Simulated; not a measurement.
**NbSiPt: a Nb atom hops into a vacancy**

One Nb atom is taken out of a 1×2×1 supercell of NbSiPt. How high is the barrier for its neighbour Nb2, 3.38 Å away, to move into the hole? The program relaxes both ends, then the band.

Method: DFT PBE, plane waves, PAW, scalar-relativistic, no spin polarisation.

## Step 1: The structure to begin with

The cell holds 23 atoms (Nb7Pt8Si8): a = 6.379 Å, b = 7.595 Å, c = 7.319 Å, α = 90.00°, β = 90.00°, γ = 90.00°.

The empty site lies at (6.20, 2.84, 6.07) Å, and Nb2 starts at (3.04, 2.83, 4.87) Å. All atoms were shaken by about 0.02 Å to break the symmetry.

The coordinates stand in the first input below.

## Step 2: Nudged elastic band

crystal.atoms is the first end and neb.final_atoms the second, which differs in Nb2 alone.

The input, input.yaml:

```yaml
crystal:
  lattice:
    - [6.378638, 0.0, 0.0]
    - [0.0, 7.595464, 0.0]
    - [0.0, 0.0, 7.318867]
  atoms:
    - { symbol: Nb, position: [0.02605628, 0.12367274, 0.16635422] }
    - { symbol: Nb, position: [0.47592048, 0.37282973, 0.66600045] }
    - { symbol: Nb, position: [0.52703716, 0.12106108, 0.32898731] }
    - { symbol: Pt, position: [0.15222219, 0.12955465, 0.56324642] }
    - { symbol: Pt, position: [0.34710505, 0.37452952, 0.06356962] }
    - { symbol: Pt, position: [0.64643405, 0.12415505, 0.935739] }
    - { symbol: Pt, position: [0.85369412, 0.37415717, 0.4371627] }
    - { symbol: Si, position: [0.77724391, 0.12423492, 0.62720848] }
    - { symbol: Si, position: [0.72630951, 0.37291029, 0.13528823] }
    - { symbol: Si, position: [0.26843248, 0.12567449, 0.86338781] }
    - { symbol: Si, position: [0.22686948, 0.37640505, 0.36889918] }
    - { symbol: Nb, position: [0.02007701, 0.62217612, 0.16703909] }
    - { symbol: Nb, position: [0.47060863, 0.87460489, 0.66715085] }
    - { symbol: Nb, position: [0.53039405, 0.62478126, 0.32809258] }
    - { symbol: Nb, position: [0.97610544, 0.87391042, 0.83338925] }
    - { symbol: Pt, position: [0.14402672, 0.61949401, 0.5616994] }
    - { symbol: Pt, position: [0.34966055, 0.87515526, 0.06573456] }
    - { symbol: Pt, position: [0.65869028, 0.62236428, 0.93775887] }
    - { symbol: Pt, position: [0.84999908, 0.87674777, 0.43794324] }
    - { symbol: Si, position: [0.7732604, 0.62308603, 0.631821] }
    - { symbol: Si, position: [0.73024828, 0.87677347, 0.13494275] }
    - { symbol: Si, position: [0.27161584, 0.62500813, 0.8630399] }
    - { symbol: Si, position: [0.22318695, 0.87179676, 0.37027202] }
kpoints:
  mp_grid: { grid: [2, 2, 2] }
magnetization:
  spin_polarized: false
scf:
  occupations: { method: fermi_dirac, width: 0.1 }
hamiltonian:
  pseudopotentials: { kind: paw }
  xc: pbe
basis:
  ecutwfc: 420
neb:
  images: 5
  relax_end_points: true
  climbing: true
  f_tol: 0.05
  max_iterations: 40
  order_check: false
  final_atoms:
    - { symbol: Nb, position: [0.02605628, 0.12367274, 0.16635422] }
    - { symbol: Nb, position: [0.97169539, 0.37397888, 0.82998864] }
    - { symbol: Nb, position: [0.52703716, 0.12106108, 0.32898731] }
    - { symbol: Pt, position: [0.15222219, 0.12955465, 0.56324642] }
    - { symbol: Pt, position: [0.34710505, 0.37452952, 0.06356962] }
    - { symbol: Pt, position: [0.64643405, 0.12415505, 0.935739] }
    - { symbol: Pt, position: [0.85369412, 0.37415717, 0.4371627] }
    - { symbol: Si, position: [0.77724391, 0.12423492, 0.62720848] }
    - { symbol: Si, position: [0.72630951, 0.37291029, 0.13528823] }
    - { symbol: Si, position: [0.26843248, 0.12567449, 0.86338781] }
    - { symbol: Si, position: [0.22686948, 0.37640505, 0.36889918] }
    - { symbol: Nb, position: [0.02007701, 0.62217612, 0.16703909] }
    - { symbol: Nb, position: [0.47060863, 0.87460489, 0.66715085] }
    - { symbol: Nb, position: [0.53039405, 0.62478126, 0.32809258] }
    - { symbol: Nb, position: [0.97610544, 0.87391042, 0.83338925] }
    - { symbol: Pt, position: [0.14402672, 0.61949401, 0.5616994] }
    - { symbol: Pt, position: [0.34966055, 0.87515526, 0.06573456] }
    - { symbol: Pt, position: [0.65869028, 0.62236428, 0.93775887] }
    - { symbol: Pt, position: [0.84999908, 0.87674777, 0.43794324] }
    - { symbol: Si, position: [0.7732604, 0.62308603, 0.631821] }
    - { symbol: Si, position: [0.73024828, 0.87677347, 0.13494275] }
    - { symbol: Si, position: [0.27161584, 0.62500813, 0.8630399] }
    - { symbol: Si, position: [0.22318695, 0.87179676, 0.37027202] }
```

Command:

```sh
> dft run input.yaml --threads 4 --pin off --max-ram 8192MiB --backend cpu --events-out ev --progress --plain --runs-dir out
```

Log, cut to the lines that bear on the results:

```text
Warning: neb: disabling space-group detection — the band's intermediate images generally break the endpoint symmetry, so no spatial operation reduces the k-mesh or symmetrises the density, except that a semilocal band can use its path's symmetry ahead of convergence; time reversal is [...]
Warning: RAYON_NUM_THREADS=4 ignored (pool sized by the plan → 4); use --threads N
[...]
Pseudopotentials: kind: paw
Pseudopotential: Nb, paw, valence charge 13, recommended cutoff 420 eV (normal), Nb.paw
Pseudopotential: Pt, paw, valence charge 18, recommended cutoff 420 eV (normal), Pt.paw
Pseudopotential: Si, paw, valence charge 4, recommended cutoff 420 eV (normal), Si.paw
Functional definition: PBE
[...]
parallel-image band execution: 4 concurrent image workers
NEB image 0
Crystal: 23 atoms, lattice volume = 354.590 Å³
Basis set: ecut = 420 eV, 6997 PW (Γ), exchange–correlation on 90×108×100 points (8 copies of the dense FFT grid, shifted against one another)
Bands: 161, of which v1, the nominal top of the filled ones, is band 134 counted from 1 (133 counted from 0)
Symmetry: 1 space group operations
k-points: 8
[...]
SCF iter   1: F=—  HF=-137153.600718 eV  |F-HF|=—  |Δ(HF+E_count)|=         —  Δρ=5.43e-3  dr2=1.10e-1  ethr=1.77e-3  ⟨swp⟩=6.5  Hψ=4781  notcnv=0  defer=7
[...]
NSCF: frozen V_eff on 8 k-points
NEB image 6
[...]
NSCF: frozen V_eff on 8 k-points
NEB end point (image 0): max|allowed force component| = 1.257e0 eV/Å (the criterion of neb.relax_end_points is 1.000e-2)
NEB end point (image 6): max|allowed force component| = 1.360e0 eV/Å (the criterion of neb.relax_end_points is 1.000e-2)
NEB image 0, for its relaxation
[...]
NEB image 0, for its relaxation
[...]
NEB image 0, for its relaxation
[...]
NEB image 0, for its relaxation
[...]
SCF iter   3: F=—  HF=-137154.185027 eV  |F-HF|=—  |Δ(HF+E_count)|=   1.26e-2  Δρ=4.14e-4  dr2=1.66e-3  ethr=3.24e-5  ⟨swp⟩=2.0  Hψ=1738  notcnv=0  defer=23
```

## Step 3: The output, continued

The log, continued, cut to the lines that bear on the results:

```text
SCF iter   4: F=—  HF=-137154.184758 eV  |F-HF|=—  |Δ(HF+E_count)|=   2.70e-4  Δρ=1.14e-4  dr2=1.53e-4  ethr=6.22e-7  ⟨swp⟩=2.0  Hψ=1852  notcnv=0  defer=23
[...]
NEB image 0, for its relaxation
[...]
NEB image 0, for its relaxation
[...]
NEB image 0
[...]
NSCF: frozen V_eff on 8 k-points
NEB end point (image 0): relaxed in 43 SCF iterations, 0.618274 eV lower, largest move of an atom 0.261 Å; not tested for a saddle point
NEB image 6, for its relaxation
[...]
NEB image 6, for its relaxation
[...]
NEB image 6, for its relaxation
[...]
NEB image 6, for its relaxation
[...]
NEB image 6, for its relaxation
[...]
NEB image 6, for its relaxation
[...]
NEB image 6
[...]
SCF iter   2: F=—  HF=-137154.215398 eV  |F-HF|=—  |Δ(HF+E_count)|=   1.12e-4  Δρ=9.27e-7  dr2=2.40e-9  ethr=3.32e-12  ⟨swp⟩=1.5  Hψ=4324  notcnv=0
[...]
```

## Step 4: The output, continued

The log, continued, cut to the lines that bear on the results:

```text
SCF iter   3: F=-137154.215398 eV  HF=-137154.215398 eV  |F-HF|=8.73e-11  |Δ(HF+E_count)|=  2.91e-10  Δρ=6.57e-7  dr2=1.47e-9  ethr=1.00e-12  ⟨swp⟩=1.0  Hψ=1288  notcnv=0
[...]
NSCF: frozen V_eff on 8 k-points
NEB end point (image 6): relaxed in 42 SCF iterations, 0.642133 eV lower, largest move of an atom 0.231 Å; not tested for a saddle point
NEB image 1
[...]
NEB image 2
[...]
NEB image 3
[...]
NEB image 4
[...]
NEB image 5
[...]
SCF iter   8: F=-137152.276079 eV  HF=-137152.276079 eV  |F-HF|=5.41e-9  |Δ(HF+E_count)|=   2.91e-8  Δρ=1.58e-6  dr2=2.34e-8  ethr=3.75e-11  ⟨swp⟩=4.0  Hψ=4052  notcnv=0
[...]
NEB iter   1: max|band force component| = 8.450e0 eV/Å  barrier→ = 9.2526 eV  barrier← = 9.2526 eV  Δτ_max = 0.2000 Å  (71 SCF iters)
[...]
    - { symbol: Nb, position: [0.4668346048000101, 0.8741597576137171, 0.6670142139126037] }
    - { symbol: Nb, position: [0.5263078839415619, 0.6267121194917209, 0.3286037122693489] }
    - { symbol: Nb, position: [0.9769965447647155, 0.8741592449958665, 0.8366833320317743] }
    - { symbol: Pt, position: [0.15244057343536035, 0.6258088223400036, 0.5625258641294094] }
    - { symbol: Pt, position: [0.33598733817890253, 0.8741590314723308, 0.06263369395512589] }
    - { symbol: Pt, position: [0.6354424707428468, 0.6480203284691414, 0.9436779313543947] }
    - { symbol: Pt, position: [0.8630302293592745, 0.8741588777600859, 0.4228859119706764] }
    - { symbol: Si, position: [0.7704421049251505, 0.6466230698796008, 0.6137858089635997] }
    - { symbol: Si, position: [0.7467359570849289, 0.8741584421742831, 0.1318466014002997] }
    - { symbol: Si, position: [0.2541611830273007, 0.6129316758969914, 0.867467470743106] }
    - { symbol: Si, position: [0.23766111677432464, 0.8741590397824732, 0.3683371282025313] }
```

Wall time 9 min (4 threads of Arm Neoverse V1, shared host); peak memory 2.8 GiB.

## Step 5: The band, image by image

Images 0 and 6 are the ends. Energies count from image 0; the path length is the program's own measure over all atoms.

| image | path (Å) | energy (eV) | Nb2 x y z (Å) | band force (eV/Å) |
| --- | --- | --- | --- | --- |
| 0 | 0.000 | 0.0000 | 2.99 2.84 4.86 | - |
| 1 | 0.635 | 1.1689 | 3.43 2.84 5.15 | 0.015 |
| 2 | 1.271 | 4.0101 | 3.97 2.84 5.43 | 0.024 |
| 3* | 1.906 | 5.6353 | 4.54 2.84 5.67 | 0.033 |
| 4 | 2.508 | 4.0602 | 5.11 2.84 5.86 | 0.027 |
| 5 | 3.111 | 1.2984 | 5.68 2.84 6.00 | 0.015 |
| 6 | 3.713 | 0.0000 | 6.18 2.84 6.11 | - |

The star marks the climbing image.

image, energy (eV) and a bar:
```
        0      0.000 
        1      1.169 ######
        2      4.010 #####################
        3      5.635 ##############################
        4      4.060 ######################
        5      1.298 #######
        6      0.000
```

How the highest energy settled:

| iteration | highest image above image 0 (eV) | largest band force (eV/Å) |
| --- | --- | --- |
| 1 | 9.2526 | 8.450 |
| 2 | 5.9040 | 1.208 |
| 3 | 5.6691 | 0.525 |
| 4 | 5.6530 | 0.166 |
| 5 | 5.6433 | 0.084 |
| 6 | 5.6388 | 0.056 |
| 7 | 5.6353 | 0.033 |

Positions of all images (Å):

```xyz
23
Lattice="6.379 0.000 0.000 0.000 7.595 0.000 0.000 0.000 7.319" Properties=species:S:1:pos:R:3 pbc="T T T" image=0 dE=0.0000
Nb    0.174    0.918    1.274
Nb    2.991    2.842    4.862
Nb    3.389    0.970    2.416
Pt    0.950    0.916    4.118
Pt    2.213    2.842    0.385
Pt    4.138    0.941    6.862
Pt    5.402    2.842    3.178
Si    4.924    1.003    4.637
Si    4.803    2.842    0.792
Si    1.604    0.976    6.390
Si    1.473    2.842    2.705
Nb    0.174    4.765    1.274
Nb    3.026    6.639    4.897
Nb    3.389    4.713    2.416
Nb    6.201    6.639    6.093
Pt    0.950    4.767    4.118
Pt    2.234    6.639    0.445
Pt    4.138    4.743    6.862
Pt    5.413    6.639    3.232
Si    4.924    4.680    4.637
Si    4.675    6.640    0.940
Si    1.604    4.707    6.390
Si    1.534    6.640    2.715
23
Lattice="6.379 0.000 0.000 0.000 7.595 0.000 0.000 0.000 7.319" Properties=species:S:1:pos:R:3 pbc="T T T" image=1 dE=1.1689
Nb    0.170    0.993    1.233
Nb    3.427    2.842    5.154
Nb    3.381    0.934    2.402
Pt    0.992    0.926    4.113
Pt    2.213    2.842    0.443
Pt    4.116    0.887    6.876
Pt    5.468    2.842    3.203
Si    4.950    0.887    4.570
Si    4.696    2.842    0.891
Si    1.592    1.020    6.366
Si    1.580    2.842    2.825
Nb    0.170    4.690    1.233
Nb    3.010    6.640    4.879
Nb    3.381    4.750    2.402
Nb    6.204    6.640    6.121
Pt    0.992    4.757    4.113
Pt    2.182    6.640    0.425
Pt    4.116    4.796    6.876
Pt    5.463    6.640    3.147
Si    4.950    4.796    4.570
Si    4.699    6.640    0.948
Si    1.592    4.663    6.366
Si    1.511    6.640    2.682
23
Lattice="6.379 0.000 0.000 0.000 7.595 0.000 0.000 0.000 7.319" Properties=species:S:1:pos:R:3 pbc="T T T" image=2 dE=4.0101
Nb    0.176    1.020    1.209
Nb    3.966    2.842    5.434
Nb    3.360    0.938    2.399
Pt    0.982    0.923    4.112
Pt    2.211    2.842    0.429
Pt    4.103    0.813    6.903
Pt    5.502    2.842    3.199
Si    4.942    0.808    4.517
Si    4.663    2.842    0.956
Si    1.608    1.027    6.352
Si    1.602    2.842    2.825
Nb    0.176    4.664    1.209
Nb    2.991    6.640    4.881
Nb    3.360    4.746    2.399
Nb    6.219    6.640    6.134
Pt    0.982    4.760    4.112
Pt    2.159    6.640    0.437
Pt    4.103    4.871    6.903
Pt    5.484    6.640    3.109
Si    4.942    4.875    4.517
Si    4.729    6.640    0.970
Si    1.608    4.657    6.352
Si    1.512    6.640    2.684
23
Lattice="6.379 0.000 0.000 0.000 7.595 0.000 0.000 0.000 7.319" Properties=species:S:1:pos:R:3 pbc="T T T" image=3 dE=5.6353
Nb    0.180    1.040    1.191
Nb    4.544    2.842    5.671
Nb    3.357    0.924    2.405
Pt    0.972    0.931    4.117
Pt    2.256    2.842    0.411
Pt    4.053    0.762    6.907
Pt    5.508    2.842    3.189
Si    4.914    0.772    4.492
Si    4.649    2.842    1.009
Si    1.621    1.028    6.349
Si    1.617    2.842    2.820
Nb    0.180    4.644    1.191
Nb    2.978    6.640    4.882
Nb    3.357    4.760    2.405
Nb    6.232    6.640    6.124
Pt    0.972    4.753    4.117
Pt    2.143    6.640    0.458
Pt    4.053    4.922    6.907
Pt    5.505    6.640    3.095
Si    4.914    4.911    4.492
Si    4.763    6.640    0.965
Si    1.621    4.655    6.349
Si    1.516    6.640    2.696
23
Lattice="6.379 0.000 0.000 0.000 7.595 0.000 0.000 0.000 7.319" Properties=species:S:1:pos:R:3 pbc="T T T" image=4 dE=4.0602
Nb    0.182    1.046    1.198
Nb    5.113    2.842    5.859
Nb    3.363    0.904    2.385
Pt    0.975    0.940    4.123
Pt    2.280    2.842    0.418
Pt    4.036    0.792    6.872
Pt    5.481    2.842    3.220
Si    4.871    0.801    4.493
Si    4.641    2.842    1.043
Si    1.623    1.034    6.351
Si    1.635    2.842    2.829
Nb    0.182    4.638    1.198
Nb    2.986    6.640    4.893
Nb    3.363    4.780    2.385
Nb    6.234    6.640    6.114
Pt    0.975    4.744    4.123
Pt    2.154    6.640    0.461
Pt    4.036    4.892    6.872
Pt    5.512    6.640    3.106
Si    4.871    4.883    4.493
Si    4.779    6.640    0.945
Si    1.623    4.650    6.351
Si    1.520    6.640    2.707
23
Lattice="6.379 0.000 0.000 0.000 7.595 0.000 0.000 0.000 7.319" Properties=species:S:1:pos:R:3 pbc="T T T" image=5 dE=1.2984
Nb    0.178    1.038    1.219
Nb    5.683    2.842    5.996
Nb    3.370    0.901    2.375
Pt    0.976    0.946    4.115
Pt    2.245    2.842    0.428
Pt    4.058    0.848    6.854
Pt    5.435    2.842    3.256
Si    4.842    0.868    4.530
Si    4.625    2.842    1.019
Si    1.642    1.028    6.348
Si    1.648    2.842    2.845
Nb    0.178    4.647    1.219
Nb    3.007    6.640    4.893
Nb    3.370    4.783    2.375
Nb    6.230    6.640    6.091
Pt    0.976    4.738    4.115
Pt    2.175    6.640    0.453
Pt    4.058    4.836    6.854
Pt    5.495    6.640    3.137
Si    4.842    4.816    4.530
Si    4.774    6.640    0.926
Si    1.642    4.656    6.348
Si    1.513    6.640    2.714
23
Lattice="6.379 0.000 0.000 0.000 7.595 0.000 0.000 0.000 7.319" Properties=species:S:1:pos:R:3 pbc="T T T" image=6 dE=0.0000
Nb    0.199    0.970    1.235
Nb    6.179    2.842    6.107
Nb    3.362    0.919    2.377
Pt    0.947    0.940    4.108
Pt    2.212    2.842    0.473
Pt    4.138    0.917    6.852
Pt    5.401    2.842    3.266
Si    4.792    0.977    4.580
Si    4.662    2.842    0.946
Si    1.734    1.004    6.332
Si    1.613    2.842    2.860
Nb    0.199    4.714    1.235
Nb    3.010    6.640    4.877
Nb    3.362    4.766    2.377
Nb    6.214    6.640    6.073
Pt    0.947    4.744    4.108
Pt    2.223    6.640    0.418
Pt    4.138    4.768    6.852
Pt    5.422    6.640    3.206
Si    4.792    4.708    4.580
Si    4.722    6.640    0.936
Si    1.734    4.681    6.333
Si    1.485    6.640    2.711
```

## Step 6: Summary of results

```
                    quantity                                                                   value
      relaxation of the ends  0.618 eV lower, moves up to 0.26 Å; 0.642 eV lower, moves up to 0.23 Å
            barrier forwards                                                                 5.64 eV
           barrier backwards                                                                 5.64 eV
second end relative to first                                                                0.000 eV
               highest image                                                   3 of 0 to 6, climbing
             band iterations                                                                       7
```

The barrier from the first end is 5.64 eV, 218 times kT at 300 K, which at an assumed attempt frequency of 10^13 s⁻¹ means a rate near 10^-82 s⁻¹. The ends differ by 1 meV at most. The input switches the test of curvatures off, so the top was not shown to be a first-order saddle. In 23 atoms the vacancy feels its images, and neither cell size nor mesh was tested. The k-mesh is coarse for this cell.
